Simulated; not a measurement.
**Ru3Rh: a trial structure relaxed**

Where does this trial cell of Ru3Rh go when cell and atoms are let free?

Computed with an electronic-structure code (DFT PBE, scalar-relativistic, plane waves, PAW, unless a step's input says otherwise).

### 1 The system as given

The structure is trigonal, space group R-3m (No. 166). The conventional cell has a = 4.059 Å, b = 4.059 Å, c = 12.760 Å, α = 90.00°, β = 90.00°, γ = 120.00°. Ru (site symmetry 3m) is surrounded by 6 Ru at 2.36 to 2.43 Å and 1 Rh at 2.44 Å. Around Ru (site symmetry -3m) lie 6 Ru at 2.36 Å. Rh (site symmetry -3m) is surrounded by 2 Ru at 2.44 Å.

As a file:

```xyz
4
Lattice="2.0294 1.1717 4.2535 -2.0294 1.1717 4.2535 0.0000 -2.3434 4.2535" Properties=species:S:1:pos:R:3 pbc="T T T"
Ru    0.0000    0.0000    3.9403
Ru    0.0000    0.0000    8.8201
Ru    0.0000    0.0000    0.0000
Rh    0.0000    0.0000    6.3802
```

The cell is invented: random cell by space group and Wyckoff sites (R-3m, No. 166). Lengths come from tabulated atomic sizes and are only a guess.

### 2 The guess as it stands, on a coarse mesh

The input, input.yaml:

```yaml
crystal:
  lattice:
    - [2.02940275, 1.17167622, 4.25345662]
    - [-2.02940275, 1.17167622, 4.25345662]
    - [0.0, -2.34335245, 4.25345662]
  atoms:
    - { symbol: Ru, position: [0.30878871, 0.30878871, 0.30878871] }
    - { symbol: Ru, position: [0.69121129, 0.69121129, 0.69121129] }
    - { symbol: Ru, position: [0.0, 0.0, 0.0] }
    - { symbol: Rh, position: [0.5, 0.5, 0.5] }
basis:
  ecutwfc: 420
kpoints:
  mp_grid: { grid: [6, 6, 6] }
hamiltonian:
  xc: pbe
scf:
  occupations: { method: gaussian, width: 0.1 }
  lower_state_search: "off"
output:
  forces: true
  stress: true
  eigenvalues: true
```

The run is started by

```console
dft run input.yaml --threads 1 --pin off --max-ram 2560MiB --backend cpu --events-out ev --progress --plain --runs-dir out
```

Log (excerpt; [...] marks lines left out):

```text
[...]
SCF converged after 7 iterations
Free energy (F): -24033.394598 eV
[...]
E sigma→0 (E₀):  -24033.382072 eV
Entropy (-TS):   -0.025052 eV (-6.263 meV/atom)
Fermi energy:    20.581913 eV
[...]
--- Forces (eV/Å), atoms counted from 1 ---
  atom   1  Ru     0.00000000     0.00000000    -5.52972785
  atom   2  Ru     0.00000000    -0.00000000     5.52972785
  atom   3  Ru     0.00000000    -0.00000000     0.00000000
  atom   4  Rh    -0.00000000    -0.00000000     0.00000000
[...]
--- Stress (GPa, compression-positive) ---
       53.305011       0.000000      -0.000000
        0.000000      53.305011       0.000000
       -0.000000       0.000000      11.126880
  P = ⅓ Tr σ = 39.2456 GPa (392.456 kbar)
--- Band table (eV; the first three rows and the last of 32) ---
[...]
```

Run time: 3.8 s. Hardware: 1 thread of Intel Xeon Platinum 8259CL at 2.50GHz (Skylake/Cascade Lake), shared host; peak memory 0.44 GiB.

The probe gives pressure 39.2 GPa, largest force 5.53 eV/Å, gap on this mesh none (metal). A cheap, loose relaxation comes first.

### 3 Rough relaxation on the coarse mesh

input.yaml: that of step 2 with these lines changed.

```diff
@@ -23 +23,6 @@
   eigenvalues: true
+relax:
+  adjacent_minimum: "off"
+  f_tol: 0.04
+  max_steps: 70
+  cell: { stress_tol: 0.4 }
```

The run is started by

```console
dft run input.yaml --threads 1 --pin off --max-ram 2560MiB --backend cpu --events-out ev --progress --plain --runs-dir out
```

Log:

```text
Warning: RAYON_NUM_THREADS=1 ignored (pool sized by the plan → 1); use --threads N
Engine: dft, x86_64-unknown-linux-gnu
Pseudopotentials: kind: paw
Pseudopotential: Ru, paw, valence charge 16, recommended cutoff 420 eV (normal), Ru.paw
Pseudopotential: Rh, paw, valence charge 17, recommended cutoff 420 eV (normal), Rh.paw
Functional definition: PBE
  parameter kappa = 0.804
  parameter beta = 0.06672455060314922
  exchange = pbe_x(kappa = kappa, mu = beta*pi^2/3)
  correlation = pbe_c(beta = beta)
Crystal: 4 atoms, lattice volume = 60.683 Å³
Basis set: ecut = 420 eV, 1191 PW (Γ), exchange–correlation on 72×72×72 points (8 copies of the dense FFT grid, shifted against one another)
Bands: 39, of which v1, the nominal top of the filled ones, is band 33 counted from 1 (32 counted from 0)
Symmetry: 12 space group operations
Space group: R-3m (ITA 166), of the structure as read, at distance tolerance 3.9e-5 Å
k-points: 32 of 216
Non-local potential: Ru, projectors of the file, l = 0: 3, l = 1: 2, l = 2: 2, l = 3: 1
Non-local potential: Rh, projectors of the file, l = 0: 3, l = 1: 2, l = 2: 2, l = 3: 1
PAW form: soft (Blöchl's): semilocal exchange-correlation on the pseudo side does not see the compensation charge
PAW one-centre angular grid: Ru, 590 points (default); XC on 64 Gauss nodes
PAW one-centre angular grid: Rh, 590 points (default); XC on 64 Gauss nodes
Initial density: superposition of atomic densities (neutral atoms: chi_scale 0, normalization atom), corrected by the library's trained network
Initial wavefunctions: pseudopotential atomic-orbital guess
Functional: x = pbe(κ = 0.804, μ = 0.2195149727645171), c = pbe(β = 0.06672455060314922)
SCF iter   1: F=—  HF=-24033.403888 eV  |F-HF|=—  |Δ(HF+E_count)|=         —  Δρ=1.35e-2  dr2=6.02e-2  ethr=1.77e-3  ⟨swp⟩=5.5  Hψ=4452  notcnv=0
preconditioner: auto → Kerker (q_TF=auto, 2.760 Å⁻¹)  [metal: Δε(μ)=0.007 eV  Ē_g=5.165 eV  σ=0.100 eV  W_gap=0.04  n_scr=20 (ndim 8)  ℏωp=27.4 eV  f_vac=0.000  D(μ)=5.18/eV (n_scr^D=64)]
SCF iter   2: F=—  HF=-24033.396280 eV  |F-HF|=—  |Δ(HF+E_count)|=   7.61e-3  Δρ=6.64e-3  dr2=1.29e-2  ethr=9.27e-5  ⟨swp⟩=1.1  Hψ=1510  notcnv=0
SCF iter   3: F=—  HF=-24033.394568 eV  |F-HF|=—  |Δ(HF+E_count)|=   1.71e-3  Δρ=8.72e-4  dr2=2.47e-4  ethr=1.98e-5  ⟨swp⟩=2.1  Hψ=1973  notcnv=0
SCF iter   4: F=—  HF=-24033.394600 eV  |F-HF|=—  |Δ(HF+E_count)|=   3.21e-5  Δρ=1.53e-4  dr2=1.47e-5  ethr=3.80e-7  ⟨swp⟩=2.2  Hψ=2231  notcnv=0
SCF iter   5: F=—  HF=-24033.394598 eV  |F-HF|=—  |Δ(HF+E_count)|=   1.87e-6  Δρ=4.32e-5  dr2=1.54e-6  ethr=2.26e-8  ⟨swp⟩=1.5  Hψ=1419  notcnv=0
SCF iter   6: F=—  HF=-24033.394598 eV  |F-HF|=—  |Δ(HF+E_count)|=   8.94e-9  Δρ=1.31e-5  dr2=1.42e-7  ethr=2.38e-9  ⟨swp⟩=2.3  Hψ=1681  notcnv=0
SCF iter   7: F=-24033.394598 eV  HF=-24033.394598 eV  |F-HF|=9.70e-9  |Δ(HF+E_count)|=  9.68e-10  Δρ=4.61e-6  dr2=2.11e-8  ethr=1.54e-10  ⟨swp⟩=6.6  Hψ=4417  notcnv=0
SCF 1 converged in 7 iterations: F = -24033.394598 eV  dr2 = 2.11e-8
relax step   1: F+E_penalty+E_count = -24033.39459827 eV  Δ(F+E_penalty+E_count) = +0.000e0 eV  max|allowed force component| = 5.530e0 eV/Å  Δτ_max = 0.0000 Å  P = +39.246 GPa  Ω = 60.683 Å³  (7 SCF iters, dr2 threshold 1.00e-7 eV, accepted)
Crystal: 4 atoms, lattice volume = 64.900 Å³
Basis set: ecut = 420 eV, 1249 PW (Γ), exchange–correlation on 72×72×72 points (8 copies of the dense FFT grid, shifted against one another)
Initial density: handed on by an earlier stage of this run
Initial wavefunctions: those handed on with the density
iter 1 solved again at ethr=5.78e-4 eV; its pass at ethr=3.10e-3 eV (dr2=3.76e-1 eV) is discarded
SCF iter   1: F=—  HF=-24035.638858 eV  |F-HF|=—  |Δ(HF+E_count)|=         —  Δρ=2.42e-2  dr2=3.71e-1  ethr=5.78e-4  ⟨swp⟩=1.0  Hψ=6377  notcnv=0
preconditioner: auto → Kerker (q_TF=auto, 2.729 Å⁻¹)  [metal: Δε(μ)=0.009 eV  Ē_g=4.443 eV  σ=0.100 eV  W_gap=0.05  n_scr=20 (ndim 8)  ℏωp=26.5 eV  f_vac=0.000  D(μ)=6.48/eV (n_scr^D=88)]
SCF iter   2: F=—  HF=-24035.617193 eV  |F-HF|=—  |Δ(HF+E_count)|=   2.17e-2  Δρ=1.37e-2  dr2=1.24e-1  ethr=5.70e-4  ⟨swp⟩=1.0  Hψ=1248  notcnv=0
SCF iter   3: F=—  HF=-24035.606234 eV  |F-HF|=—  |Δ(HF+E_count)|=   1.10e-2  Δρ=2.02e-3  dr2=2.57e-3  ethr=1.90e-4  ⟨swp⟩=1.0  Hψ=1249  notcnv=0
SCF iter   4: F=—  HF=-24035.606120 eV  |F-HF|=—  |Δ(HF+E_count)|=   1.14e-4  Δρ=4.56e-4  dr2=2.66e-4  ethr=3.95e-6  ⟨swp⟩=2.3  Hψ=1922  notcnv=0
SCF iter   5: F=—  HF=-24035.606092 eV  |F-HF|=—  |Δ(HF+E_count)|=   2.86e-5  Δρ=1.58e-4  dr2=2.18e-5  ethr=4.10e-7  ⟨swp⟩=2.0  Hψ=1714  notcnv=0
SCF iter   6: F=—  HF=-24035.606089 eV  |F-HF|=—  |Δ(HF+E_count)|=   2.38e-6  Δρ=4.42e-5  dr2=1.40e-6  ethr=3.35e-8  ⟨swp⟩=2.5  Hψ=1723  notcnv=0
SCF iter   7: F=-24035.606089 eV  HF=-24035.606089 eV  |F-HF|=1.26e-8  |Δ(HF+E_count)|=   7.71e-8  Δρ=1.38e-5  dr2=1.13e-7  ethr=6.15e-10  ⟨swp⟩=5.0  Hψ=4874  notcnv=0
SCF 2 converged in 7 iterations: F = -24035.606089 eV  dr2 = 1.13e-7
relax step   2: F+E_penalty+E_count = -24035.60608945 eV  Δ(F+E_penalty+E_count) = -2.211e0 eV  max|allowed force component| = 1.673e0 eV/Å  Δτ_max = 0.1947 Å  P = -3.022 GPa  Ω = 64.900 Å³  energy of the carried Pulay correction = -2.599e-3 eV  (7 SCF iters, dr2 threshold 4.00e-7 eV, accepted)
Crystal: 4 atoms, lattice volume = 60.909 Å³
Basis set: ecut = 420 eV, 1177 PW (Γ), exchange–correlation on 72×72×72 points (8 copies of the dense FFT grid, shifted against one another)
iter 1 solved again at ethr=3.26e-4 eV; its pass at ethr=3.10e-3 eV (dr2=2.12e-1 eV) is discarded
SCF iter   1: F=—  HF=-24036.162338 eV  |F-HF|=—  |Δ(HF+E_count)|=         —  Δρ=1.82e-2  dr2=2.11e-1  ethr=3.26e-4  ⟨swp⟩=1.0  Hψ=6246  notcnv=0
preconditioner: auto → Kerker (q_TF=auto, 2.758 Å⁻¹)  [metal: Δε(μ)=0.010 eV  Ē_g=4.625 eV  σ=0.100 eV  W_gap=0.06  n_scr=20 (ndim 8)  ℏωp=27.3 eV  f_vac=0.000  D(μ)=7.12/eV (n_scr^D=106)]
SCF iter   2: F=—  HF=-24036.140791 eV  |F-HF|=—  |Δ(HF+E_count)|=   2.15e-2  Δρ=9.77e-3  dr2=5.80e-2  ethr=3.24e-4  ⟨swp⟩=1.0  Hψ=1248  notcnv=0
SCF iter   3: F=—  HF=-24036.133633 eV  |F-HF|=—  |Δ(HF+E_count)|=   7.16e-3  Δρ=1.75e-3  dr2=1.36e-3  ethr=8.93e-5  ⟨swp⟩=2.1  Hψ=1800  notcnv=0
SCF iter   4: F=—  HF=-24036.133641 eV  |F-HF|=—  |Δ(HF+E_count)|=   7.81e-6  Δρ=3.23e-4  dr2=9.20e-5  ethr=2.08e-6  ⟨swp⟩=1.3  Hψ=1511  notcnv=0
SCF iter   5: F=—  HF=-24036.133642 eV  |F-HF|=—  |Δ(HF+E_count)|=   1.04e-6  Δρ=1.14e-4  dr2=1.13e-5  ethr=1.42e-7  ⟨swp⟩=2.3  Hψ=2049  notcnv=0
SCF iter   6: F=—  HF=-24036.133640 eV  |F-HF|=—  |Δ(HF+E_count)|=   1.94e-6  Δρ=3.58e-5  dr2=6.56e-7  ethr=1.73e-8  ⟨swp⟩=2.0  Hψ=1695  notcnv=0
SCF iter   7: F=-24036.133640 eV  HF=-24036.133640 eV  |F-HF|=2.61e-8  |Δ(HF+E_count)|=   5.85e-8  Δρ=7.81e-6  dr2=4.62e-8  ethr=6.15e-10  ⟨swp⟩=4.2  Hψ=4478  notcnv=0
SCF 3 converged in 7 iterations: F = -24036.133640 eV  dr2 = 4.62e-8
relax step   3: F+E_penalty+E_count = -24036.13363952 eV  Δ(F+E_penalty+E_count) = -5.276e-1 eV  max|allowed force component| = 8.745e-1 eV/Å  Δτ_max = 0.1413 Å  P = -0.014 GPa  Ω = 60.909 Å³  energy of the carried Pulay correction = -1.439e-4 eV  (7 SCF iters, dr2 threshold 4.00e-7 eV, accepted)
[... from here on, the SCF cycles and remarks between the steps are left out ...]
relax step   4: F+E_penalty+E_count = -24036.41641290 eV  Δ(F+E_penalty+E_count) = -2.828e-1 eV  max|allowed force component| = 9.138e-1 eV/Å  Δτ_max = 0.1032 Å  P = +3.989 GPa  Ω = 58.198 Å³  energy of the carried Pulay correction = +1.619e-3 eV  (6 SCF iters, dr2 threshold 4.00e-7 eV, accepted)
relax step   5: F+E_penalty+E_count = -24036.62063453 eV  Δ(F+E_penalty+E_count) = -2.042e-1 eV  max|allowed force component| = 8.117e-1 eV/Å  Δτ_max = 0.1435 Å  P = +6.474 GPa  Ω = 56.294 Å³  energy of the carried Pulay correction = +2.905e-3 eV  (6 SCF iters, dr2 threshold 4.00e-7 eV, accepted)
relax step   6: F+E_penalty+E_count = -24036.69900781 eV  Δ(F+E_penalty+E_count) = -7.837e-2 eV  max|allowed force component| = 2.196e-1 eV/Å  Δτ_max = 0.0933 Å  P = +3.044 GPa  Ω = 56.579 Å³  energy of the carried Pulay correction = +2.710e-3 eV  (6 SCF iters, dr2 threshold 4.00e-7 eV, accepted)
relax step   7: F+E_penalty+E_count = -24036.67134882 eV  Δ(F+E_penalty+E_count) = +2.766e-2 eV  max|allowed force component| = 3.236e-1 eV/Å  Δτ_max = 0.2000 Å  P = +0.431 GPa  Ω = 57.305 Å³  energy of the carried Pulay correction = +2.216e-3 eV  (6 SCF iters, dr2 threshold 4.00e-7 eV, rejected (line search))
relax step   8: F+E_penalty+E_count = -24036.69637361 eV  Δ(F+E_penalty+E_count) = +2.634e-3 eV  max|allowed force component| = 7.786e-3 eV/Å  Δτ_max = 0.0630 Å  P = -4.473 GPa  Ω = 58.111 Å³  energy of the carried Pulay correction = +1.676e-3 eV  (8 SCF iters, rejected (line search))
relax step   9: F+E_penalty+E_count = -24036.71183952 eV  Δ(F+E_penalty+E_count) = -1.283e-2 eV  max|allowed force component| = 5.585e-2 eV/Å  Δτ_max = 0.0310 Å  P = +0.379 GPa  Ω = 57.063 Å³  energy of the carried Pulay correction = +2.380e-3 eV  (7 SCF iters, accepted)
relax step  10: F+E_penalty+E_count = -24036.71317778 eV  Δ(F+E_penalty+E_count) = -1.338e-3 eV  max|allowed force component| = 1.494e-2 eV/Å  Δτ_max = 0.0242 Å  P = -0.026 GPa  Ω = 57.124 Å³  energy of the carried Pulay correction = +2.339e-3 eV  (6 SCF iters, dr2 threshold 4.00e-7 eV, accepted)
Basis set: ecut = 420 eV, 1139 PW (Γ), exchange–correlation on 60×60×60 points (8 copies of the dense FFT grid, shifted against one another)
Initial wavefunctions: pseudopotential atomic-orbital guess (no wavefunctions were taken with the density)
iter 1 solved again at ethr=8.68e-8 eV; its pass at ethr=3.10e-3 eV (dr2=5.64e-5 eV) is discarded
SCF iter   1: F=—  HF=-24036.712582 eV  |F-HF|=—  |Δ(HF+E_count)|=         —  Δρ=9.04e-4  dr2=2.53e-5  ethr=8.68e-8  ⟨swp⟩=3.0  Hψ=7626  notcnv=0
preconditioner: auto → Kerker (q_TF=auto, 2.788 Å⁻¹)  [metal: Δε(μ)=0.005 eV  Ē_g=4.737 eV  σ=0.100 eV  W_gap=0.03  n_scr=14 (ndim 8)  ℏωp=28.2 eV  f_vac=0.000  D(μ)=9.16/eV (n_scr^D=168)]
SCF iter   2: F=—  HF=-24036.713032 eV  |F-HF|=—  |Δ(HF+E_count)|=   4.50e-4  Δρ=4.55e-4  dr2=5.48e-6  ethr=3.89e-8  ⟨swp⟩=1.0  Hψ=1248  notcnv=0
SCF iter   3: F=—  HF=-24036.713188 eV  |F-HF|=—  |Δ(HF+E_count)|=   1.56e-4  Δρ=4.45e-5  dr2=1.40e-7  ethr=8.44e-9  ⟨swp⟩=2.6  Hψ=2281  notcnv=0
iter 4 did not close the SCF: its close was put off for the readings that it lacked (scf_convergence_deferred on its scf_iter line)
SCF iter   4: F=-24036.713189 eV  HF=-24036.713189 eV  |F-HF|=1.39e-9  |Δ(HF+E_count)|=   1.16e-6  Δρ=4.04e-6  dr2=1.58e-9  ethr=2.15e-10  ⟨swp⟩=2.0  Hψ=1695  notcnv=0
iter 5 did not close the SCF: its close was put off for the readings that it lacked (scf_convergence_deferred on its scf_iter line)
SCF iter   5: F=-24036.713189 eV  HF=-24036.713189 eV  |F-HF|=3.64e-11  |Δ(HF+E_count)|=   1.51e-9  Δρ=5.94e-7  dr2=9.21e-11  ethr=2.44e-12  ⟨swp⟩=2.4  Hψ=2338  notcnv=0
SCF iter   6: F=-24036.713189 eV  HF=-24036.713189 eV  |F-HF|=7.28e-12  |Δ(HF+E_count)|=  8.00e-11  Δρ=1.81e-7  dr2=7.09e-12  ethr=1.00e-12  ⟨swp⟩=2.1  Hψ=3579  notcnv=0
SCF 11 converged in 6 iterations: F = -24036.713189 eV  dr2 = 7.09e-12
relax step  11: F+E_penalty+E_count = -24036.71318898 eV  Δ(F+E_penalty+E_count) = -1.120e-5 eV  max|allowed force component| = 1.544e-2 eV/Å  Δτ_max = 0.0000 Å  P = +0.026 GPa  Ω = 57.124 Å³  stress off target by 4.00e-2 GPa  SCF on the basis re-selected at this cell (its energy is not comparable with the rows above)  (6 SCF iters)
basis re-selected at this cell: Δ(F+E_penalty+E_count) = -1.120e-5 eV, ΔP = +0.053 GPa vs the last step (what re-selecting the basis moved, of the pressure what is left beyond the Pulay correction that the steps carried, after the strain that the cell walked since its last selection, with what the two solves' SCF thresholds leave and, on support functions, any second-order correction that the steps lacked; it is no measure of the basis error at this ecutwfc). The dense FFT grid was sized anew with the basis: this SCF ran on 30×30×30 points, the steps before it on 36×36×36, so part of this shift can come from that change (see relax.cell in the input reference). This SCF's stress stands 4.00e-2 GPa from its target on what of the cell is left free (relax.cell.stress_tol is 4.00e-1 GPa) and its largest allowed force component is 1.54e-2 eV/Å (relax.f_tol is 4.00e-2 eV/Å): within both
SCF converged after 6 iterations
Free energy (F): -24036.713189 eV
Harris-Foulkes:  -24036.713189 eV  (|F-HF|=7.28e-12)
Internal energy: -24036.667394 eV  (E = F + TS)
E sigma→0 (E₀):  -24036.690292 eV
Entropy (-TS):   -0.045795 eV (-11.449 meV/atom)
Fermi energy:    22.019265 eV
--- Per-component energies (eV) ---
  E_band       = -313.621835
  E_kinetic    = 2113.094575
  E_local      = -5554.133838  (includes V_loc(G=0)·N_el)
  E_nonlocal   = 1387.290350
  E_hartree    = 1835.425395
  E_xc         = -791.235180
  E_vxc        = -993.100148  (∫ρ·V_xc dr)
  E_paw        = -13970.219606  (= ΣΔE_a)
  E_vpaw       = -937.623864  (= ΣTr[D̂ρ^β])
  E_aug_tail   = 0.000289  (compensation charges beyond the density's cutoff)
  E_ewald      = -9056.889379
  E_smearing   = -0.045795  (= −TS)
  E_closure    = 0.000000  (closes the sum)
  Σ components = -24036.713189   (vs F -24036.713189, Δ=0.00e0)
--- Forces (eV/Å), atoms counted from 1 ---
  atom   1  Ru     0.00000000     0.00000000    -0.01544175
  atom   2  Ru     0.00000000    -0.00000000     0.01544175
  atom   3  Ru     0.00000000     0.00000000    -0.00000000
  atom   4  Rh    -0.00000000     0.00000000     0.00000000
  max |Σ_I F_I| component: 4.63e-18 eV/Å
--- Stress (GPa, compression-positive) ---
        0.019578       0.000000       0.000000
        0.000000       0.019578      -0.000000
        0.000000      -0.000000       0.039990
  P = ⅓ Tr σ = 0.0264 GPa (0.264 kbar)
--- Band table (eV; the first three rows and the last of 32) ---
  k-point 0: bands = ["-56.5278", "-51.0874", "-50.8160", "-50.8088", "-24.4549", "-24.4447", "-24.4447", "-21.1752", "-21.1752", "-21.1537", "-20.9000", "-20.8962", "-20.8962", "-20.6395", "-20.6193", "-20.6193", "14.2244", "16.0229", "16.0229", "18.2372", "18.2408", "18.2408", "18.3787", "18.3826", "18.3826", "19.2249", "19.2269", "19.2269", "21.6783", "21.6783", "22.1568", "22.1568", "22.5280", "22.5280", "23.5528", "23.5538", "23.5538", "31.1926", "31.1989"]
  k-point 1: bands = ["-56.5277", "-51.0808", "-50.8184", "-50.8136", "-24.4557", "-24.4456", "-24.4447", "-21.1942", "-21.1887", "-21.1722", "-20.8775", "-20.8726", "-20.8391", "-20.6672", "-20.6388", "-20.6225", "14.6564", "16.3001", "16.3004", "17.5031", "17.9482", "17.9517", "18.6802", "18.6815", "18.8413", "19.0883", "19.0913", "19.6640", "21.6041", "21.6045", "22.0991", "22.1009", "22.2985", "22.4208", "22.4396", "23.3307", "23.3380", "29.1581", "31.2610"]
  k-point 2: bands = ["-56.5274", "-51.0665", "-50.8269", "-50.8203", "-24.4574", "-24.4475", "-24.4440", "-21.2259", "-21.2047", "-21.1810", "-20.8386", "-20.8305", "-20.8030", "-20.7097", "-20.6459", "-20.6301", "15.7803", "17.0459", "17.0507", "17.3186", "17.8735", "17.8774", "18.3906", "18.6174", "18.6341", "18.6856", "18.7057", "19.9791", "21.0495", "21.5617", "21.5704", "22.0143", "22.0184", "22.1854", "22.2060", "22.8377", "22.8635", "26.1072", "30.9530"]
  k-point 31: bands = ["-56.5272", "-51.0608", "-50.8312", "-50.8221", "-24.4521", "-24.4488", "-24.4488", "-21.2325", "-21.2325", "-21.1592", "-20.8280", "-20.8210", "-20.8210", "-20.7118", "-20.6313", "-20.6313", "17.1654", "17.2014", "17.9870", "17.9870", "18.0118", "18.0118", "18.0474", "18.0772", "18.0772", "18.2380", "18.2380", "18.2815", "21.6625", "21.6625", "21.9064", "21.9064", "22.2215", "22.2215", "22.4636", "22.4636", "23.1283", "23.3682", "31.1696"]
--- Relaxed structure (10 steps of the walk, 8 accepted, 1 SCFs on fresh bases) ---
  F+E_penalty+E_count = -24036.71318898 eV   max|allowed force component| = 1.544e-2 eV/Å   (the final SCF, on the basis selected at the relaxed cell)
  cell:  # Å, volume = 57.1238 Å³
    - [2.1611131463106608, 1.247719255388202, 3.530786291747021]
    - [-2.1611131463106608, 1.247719255388202, 3.530786291747021]
    - [3.5387993880855304e-33, -2.4954385149268945, 3.5307862902803095]
  atoms:
    - { symbol: Ru, position: [0.2514971877849458, 0.2514971877849458, 0.2514971877849458] }
    - { symbol: Ru, position: [0.7485028122150542, 0.7485028122150542, 0.7485028122150542] }
    - { symbol: Ru, position: [-2.718923507248308e-19, -2.7189235072483017e-19, -2.718923494552608e-19] }
    - { symbol: Rh, position: [0.4999999999999999, 0.4999999999999999, 0.4999999999999999] }
```

It took 52 s on 1 thread of Intel Xeon Platinum 8259CL at 2.50GHz (Skylake/Cascade Lake), shared host; peak memory 0.45 GiB.

Relaxation path:

```
step  energy from step 1 (eV/cell)  largest force component (eV/Å)  pressure (GPa)  volume (Å³)
   1                        0.0000                          5.5297           39.25        60.68
   2                       -2.2115                          1.6727           -3.02        64.90
   3                       -2.7390                          0.8745           -0.01        60.91
   4                       -3.0218                          0.9138            3.99        58.20
   5                       -3.2260                          0.8117            6.47        56.29
   6                       -3.3044                          0.2196            3.04        56.58
   7                       -3.2768                          0.3236            0.43        57.31
   8                       -3.3018                          0.0078           -4.47        58.11
   9                       -3.3172                          0.0558            0.38        57.06
  10                       -3.3186                          0.0149           -0.03        57.12
  11                       -3.3186                          0.0154            0.03        57.12
```

Step 1 is the start. Step 11 repeats the geometry before it on a plane-wave basis chosen anew for that cell, so its energy need not be comparable with the rows above. Steps 7, 8 were tried and not accepted.

Lengths and angles in the start's conventional setting:

|  | before | after | change |
| --- | --- | --- | --- |
| a (Å) | 4.059 | 4.322 | +6.5 % |
| b (Å) | 4.059 | 4.322 | +6.5 % |
| c (Å) | 12.760 | 10.592 | -17.0 % |
| volume (Å³/atom) | 15.17 | 14.28 | -5.9 % |
| shortest distance (Å) | 2.364 | 2.632 | +11.3 % |
| space group (0.01 Å) | R-3m | R-3m | same |

Forces and stress were held to the start's 12 operations: a distortion of lower symmetry was not tested.

[end of part 1 of 2]
